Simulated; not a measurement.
# MnPt3O6: the cost of one run

Method: DFT PBE+U, scalar-relativistic, plane waves, PAW.

### Step 1. Starting point

The structure is orthorhombic, space group Cmmm (No. 65). Conventional cell: a = 7.143 Å, b = 10.040 Å, c = 3.197 Å, α = 90.00°, β = 90.00°, γ = 90.00°. Mn (site symmetry mmm) has 8 O at 2.21 to 2.43 Å in its first shell of neighbours. Pt (site symmetry mmm) has 4 O at 1.98 Å in its first shell of neighbours. Pt (site symmetry 2/m) has 6 O at 2.03 to 2.04 Å in its first shell of neighbours. O (site symmetry m) has 3 Pt at 1.98 to 2.03 Å and 1 Mn at 2.43 Å in its first shell of neighbours. Around O (site symmetry m2m) lie 2 Pt at 2.04 Å and 2 Mn at 2.21 Å.

Structure file:

```
Mn Pt O
1.0
     3.57164   -5.02021    0.00000
     3.57164    5.02021    0.00000
     0.00000    0.00000    3.19658
Mn Pt O
1 3 6
Direct
  0.50000 0.50000 0.00000
  0.00000 0.00000 0.00000
  0.00000 0.50000 0.50000
  0.50000 0.00000 0.50000
  0.66089 0.91630 0.00000
  0.33911 0.08370 0.00000
  0.91630 0.66089 0.00000
  0.08370 0.33911 0.00000
  0.65141 0.34859 0.50000
  0.34859 0.65141 0.50000
```

The structure comes from the Materials Project (structure only).

### Step 2. Ground state at the listed geometry

Input file input.yaml:

```yaml
crystal:
  lattice:
    - [3.5716393263, -5.0202145061, 0.0]
    - [3.5716393263, 5.0202145061, 0.0]
    - [0.0, 0.0, 3.19658112]
  atoms:
    - { symbol: Mn, position: [0.5, 0.5, 0.0], spin: 4.0 }
    - { symbol: Pt, position: [0.0, 0.0, 0.0] }
    - { symbol: Pt, position: [0.0, 0.5, 0.5] }
    - { symbol: Pt, position: [0.5, 0.0, 0.5] }
    - { symbol: O, position: [0.66088647, 0.9162958, 0.0] }
    - { symbol: O, position: [0.33911353, 0.0837042, 0.0] }
    - { symbol: O, position: [0.9162958, 0.66088647, 0.0] }
    - { symbol: O, position: [0.0837042, 0.33911353, 0.0] }
    - { symbol: O, position: [0.65141142, 0.34858858, 0.5] }
    - { symbol: O, position: [0.34858858, 0.65141142, 0.5] }
magnetization:
  spin_polarized: true
basis:
  ecutwfc: 420
  fft_grid_basis: typed
kpoints:
  mp_grid: { grid: [4, 4, 8] }
hamiltonian:
  xc: pbe
  hubbard: { sites: [{ species: Mn, l: d, u_eff: 3.9 }] }
  pseudopotentials: { kind: paw }
scf:
  occupations: { method: gaussian, width: 0.05 }
output:
  forces: true
  stress: true
  eigenvalues: true
  bader: true
  write_density: true
  volumetric_format: npy
  populations: true
  elf: true
```

Launch:

```
$ dft run input.yaml --threads 2 --pin off --max-ram 4096MiB --backend cpu --events-out ev --progress --plain --runs-dir out
```

What time and memory should one allow on 2 threads of Arm Neoverse N1, shared host?

About 2.3 min, with a peak of 0.81 GiB.
